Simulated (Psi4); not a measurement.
# CH4FGeN (SMILES [H]/N=[C](/F)[GeH3]): M06-2X/6-31G(d) (spherical functions)

Aim: the vertical singlet–triplet gap of CH4FGeN at M06-2X/6-31G* (spherical functions), from 2 runs. 

The results are computed with Psi4 1.11.

1 further run of the same task is left out (set aside as unsound or not needed). Runs told in other sessions of the task aren't counted.

### 1 The molecule

CH4FGeN has 8 atoms, charge 0, and is taken as a singlet. SMILES: `[H]/N=[C](/F)[GeH3]`. The shape is that of a PBE0-D4/def2-TZVP optimisation.

Bond lengths: N1–C2 1.246 Å, C2–F3 1.346 Å, C2–Ge4 1.978 Å, N1–H5 1.016 Å, Ge4–H6 1.532 Å, Ge4–H7 1.534 Å, Ge4–H8 1.532 Å. Angles: N1–C2–F3 117.4°, N1–C2–Ge4 131.1°, F3–C2–Ge4 111.5°, C2–N1–H5 111.2°, C2–Ge4–H6 108.9°, C2–Ge4–H7 106.6°, C2–Ge4–H8 108.9°, H6–Ge4–H7 111.0°, H6–Ge4–H8 110.4°, H7–Ge4–H8 111.0°.

### 2 Energy and gradient at M06-2X/6-31G(d) (spherical functions)

The input, ch4fgen.inp:

```
memory 2200 mb

molecule m {
  N
  C 1 r2
  F 2 r3 1 a3
  Ge 2 r4 1 a4 3 d4
  H 1 r5 2 a5 3 d5
  H 4 r6 2 a6 1 d6
  H 4 r7 6 a7 2 d7
  H 4 r8 6 a8 7 d8

  r2 = 1.246064
  r3 = 1.345504
  a3 = 117.35015
  r4 = 1.977801
  a4 = 131.12572
  d4 = 179.97709
  r5 = 1.015835
  a5 = 111.20808
  d5 = 179.99373
  r6 = 1.531939
  a6 = 108.85543
  d6 = -119.12724
  r7 = 1.533999
  a7 = 110.96278
  d7 = -117.00607
  r8 = 1.531874
  a8 = 110.43461
  d8 = -123.51613
  units angstrom
  symmetry c1
}

set {
  basis                6-31G*
  reference            rks
  puream               true
  e_convergence        1e-09
  d_convergence        1e-08
  scf_type             pk
  dft_radial_points    99
  dft_spherical_points 590
}

e, wfn = gradient("m06-2x", return_wfn=True)
oeprop(wfn, "MULLIKEN_CHARGES", "LOWDIN_CHARGES", "QUADRUPOLE", title="M06-2X")
```

Run with:

```
psi4 -i ch4fgen.inp -o ch4fgen.out -n 1
```

ch4fgen.out, shortened:

```text
[...]
  Running in c1 symmetry.
[...]
  Nuclear repulsion =  257.992174955885957
[...]
  Multiplicity = 1
[...]
  Nalpha       = 29
  Nbeta        = 29
[...]
    Number of basis functions: 82
[...]
   @RKS iter   1: -2270.21965212477471   -2.39135e+00   3.19854e-02 ADIIS/DIIS
[...]
   @RKS iter  12: -2271.69224467604954   -1.00044e-11   7.88088e-09 DIIS
[...]
    Orbital Energies [Eh]
    ---------------------
    Doubly Occupied:
       1A   -400.999232     2A    -50.558468     3A    -45.087153
       4A    -45.086933     5A    -45.086903     6A    -25.257718
       7A    -14.757888     8A    -10.661258     9A     -6.536216
      10A     -4.698215    11A     -4.697517    12A     -4.697289
      13A     -1.416070    14A     -1.415250    15A     -1.414819
      16A     -1.411992    17A     -1.411852    18A     -1.364037
      19A     -1.024427    20A     -0.718563    21A     -0.659129
      22A     -0.586811    23A     -0.559925    24A     -0.535156
      25A     -0.457821    26A     -0.423827    27A     -0.417250
      28A     -0.379341    29A     -0.339666
[...]
  @RKS Final Energy: -2271.69224467604954
   => Energetics <=
    Nuclear Repulsion Energy =            257.9921749558859574
    One-Electron Energy =               -3675.0337730342816940
    Two-Electron Energy =                1194.2611560396101140
    DFT Exchange-Correlation Energy =     -48.9118026372639250
    Empirical Dispersion Energy =           0.0000000000000000
    VV10 Nonlocal Energy =                  0.0000000000000000
    Total Energy =                      -2271.6922446760495404
[...]
  -Total Gradient:
     Atom            X                  Y                   Z
    ------   -----------------  -----------------  -----------------
       1       -0.000000016240     0.002879853189     0.009255622202
       2        0.000013694522    -0.000908725687    -0.006216636398
       3       -0.000021885871     0.002150076788    -0.001864168167
       4        0.000002864151     0.001421222616    -0.000222037332
       5        0.000010212483    -0.002523292815     0.001110913785
       6       -0.003135131677     0.000275674228    -0.002105759713
       7        0.000028972494    -0.003575586341     0.002211524697
       8        0.003101142535     0.000311403620    -0.002149219108
[...]
 Multipole Moments:
 ------------------------------------------------------------------------------------
     Multipole            Electronic (a.u.)      Nuclear  (a.u.)        Total (a.u.)
 ------------------------------------------------------------------------------------
 L = 1.  Multiply by 2.5417464519 to convert [e a0] to [Debye]
 Dipole X            :          0.0005784           -0.0006345           -0.0000561
 Dipole Y            :          2.8451457           -1.7103004            1.1348453
 Dipole Z            :          5.1783424           -4.7617152            0.4166272
 Magnitude           :                                                    1.2089053
 L = 2.  Multiply by 1.3450342976 to convert [e a0^2] to [Debye ang]
 Quadrupole XX       :        -37.5990578           11.3062389          -26.2928189
 Quadrupole XY       :         -0.0599425            0.0597626           -0.0001799
[...]
  Mulliken Charges: (a.u.)
   Center  Symbol    Alpha    Beta     Spin     Total
       1     N     3.75307  3.75307  0.00000 -0.50615
       2     C     2.81102  2.81102  0.00000  0.37797
       3     F     4.65122  4.65122  0.00000 -0.30244
       4    GE    15.96796 15.96796  0.00000  0.06407
       5     H     0.33689  0.33689  0.00000  0.32621
       6     H     0.49011  0.49011  0.00000  0.01978
       7     H     0.49965  0.49965  0.00000  0.00069
       8     H     0.49007  0.49007  0.00000  0.01987
   Total alpha = 29.00000, Total beta = 29.00000, Total charge =  0.00000
[...]
```

It took 38 s on 1 thread of Intel Xeon Platinum 8488C (Sapphire Rapids), shared host; peak memory 1.3 GiB.

### 3 The triplet: a single-point energy at UM06-2X/6-31G(d) (spherical functions)

The input, ch4fgen.xyz:

```xyz
8
CH4FGeN
N      1.895900     0.222300    -0.348500
C      0.908100     0.027300     0.385600
F      1.137400    -0.127100     1.702400
Ge    -1.019900    -0.103800    -0.035500
H      1.617200     0.325400    -1.319900
H     -1.766200     1.006900     0.710300
H     -1.149700     0.071600    -1.553900
H     -1.530700    -1.479600     0.403700
```

The input, job.py:

```python
import psi4

psi4.set_memory(2200000000)
psi4.set_num_threads(1)
psi4.core.set_output_file('psi4.out', False)

with open('ch4fgen.xyz') as f:
    atoms = ''.join(f.readlines()[2:])
molecule = psi4.geometry('0 3\n' + atoms + 'symmetry c1\nno_reorient\nno_com')

psi4.set_options({
    'basis': '6-31G*',
    'reference': 'uks',
    'puream': True,
    'e_convergence': 1e-09,
    'd_convergence': 1e-08,
    'scf_type': 'pk',
    'dft_radial_points': 99,
    'dft_spherical_points': 590,
    'maxiter': 100,
})

E, wfn = psi4.energy('m06-2x', return_wfn=True)
psi4.oeprop(wfn, 'DIPOLE', 'MAYER_INDICES', 'MULLIKEN_CHARGES', title='M06-2X')
print('E =', round(E, 9))
```

Run with:

```
python job.py
```

psi4.out, shortened:

```text
[...]
  Running in c1 symmetry.
[...]
  Nuclear repulsion =  257.992179624617791
[...]
  Multiplicity = 3
[...]
  Nalpha       = 30
  Nbeta        = 28
[...]
    Number of basis functions: 82
[...]
   @UKS iter   1: -2270.12029106101136   -2.29199e+00   3.15058e-02 ADIIS/DIIS
[...]
   @UKS iter  18: -2271.50535798276724   -9.54969e-12   9.00077e-09 DIIS
[...]
   @S^2 Observed:                2.006757168E+00
[...]
  @UKS Final Energy: -2271.50535798276724
   => Energetics <=
    Nuclear Repulsion Energy =            257.9921796246177905
    One-Electron Energy =               -3675.0556765304845612
    Two-Electron Energy =                1194.4709446540591671
    DFT Exchange-Correlation Energy =     -48.9128057309596045
    Empirical Dispersion Energy =           0.0000000000000000
    VV10 Nonlocal Energy =                  0.0000000000000000
    Total Energy =                      -2271.5053579827672365
  UHF NO Occupations:
  HONO-2 :   28  A 1.9983944
  HONO-1 :   29  A 1.0000000
[...]
 Multipole Moments:
 ------------------------------------------------------------------------------------
     Multipole            Electronic (a.u.)      Nuclear  (a.u.)        Total (a.u.)
 ------------------------------------------------------------------------------------
 L = 1.  Multiply by 2.5417464519 to convert [e a0] to [Debye]
 Dipole X            :         11.8612101          -12.3015502           -0.4403400
 Dipole Y            :          5.3998101           -5.3314843            0.0683257
 Dipole Z            :        -24.0769887           23.2434424           -0.8335464
 Magnitude           :                                                    0.9451811
[...]
  Mulliken Charges: (a.u.)
   Center  Symbol    Alpha    Beta     Spin     Total
       1     N     4.22702  3.21826  1.00875 -0.44528
       2     C     3.19763  2.53327  0.66435  0.26910
       3     F     4.68698  4.62708  0.05990 -0.31406
       4    GE    16.03296 15.85508  0.17789  0.11196
       5     H     0.31796  0.31803 -0.00007  0.36401
       6     H     0.51883  0.47038  0.04845  0.01078
       7     H     0.50041  0.50743 -0.00703 -0.00784
       8     H     0.51821  0.47046  0.04776  0.01133
   Total alpha = 30.00000, Total beta = 28.00000, Total charge =  0.00000
[...]
```

On the terminal:

```text
E = -2271.505357983
```

Run time: 54 s. Hardware: 1 thread of Intel Xeon Platinum 8488C (Sapphire Rapids), shared host; peak memory 1.3 GiB.

### 4 Summary of results

At M06-2X/6-31G* (spherical functions):

| quantity | value |
| --- | --- |
| singlet: total energy | -2271.69224 Eh |
| singlet: dipole moment | 3.07 D |
| singlet: HOMO energy | -9.24 eV |
| singlet: LUMO energy | 0.80 eV |
| singlet: HOMO–LUMO gap | 10.04 eV |
| singlet: largest force on an atom | 0.498 eV/Å |
| triplet: total energy | -2271.50536 Eh |
| triplet: dipole moment | 2.40 D |
| triplet: HOMO energy (highest over α and β) | -4.09 eV |
| triplet: LUMO energy (lowest over α and β) | -3.92 eV |
| triplet: ⟨S²⟩ | 2.007 |
| vertical energy of the triplet above the singlet | 5.085 eV |

In words: At this shape the triplet lies 5.09 eV (117 kcal/mol) above the singlet. The largest force (singlet) is 0.50 eV/Å: the shape isn't a stationary point for this species at this level. With no_com the log's rotational constants are taken about the origin, not the centre of mass, so they aren't the molecule's.
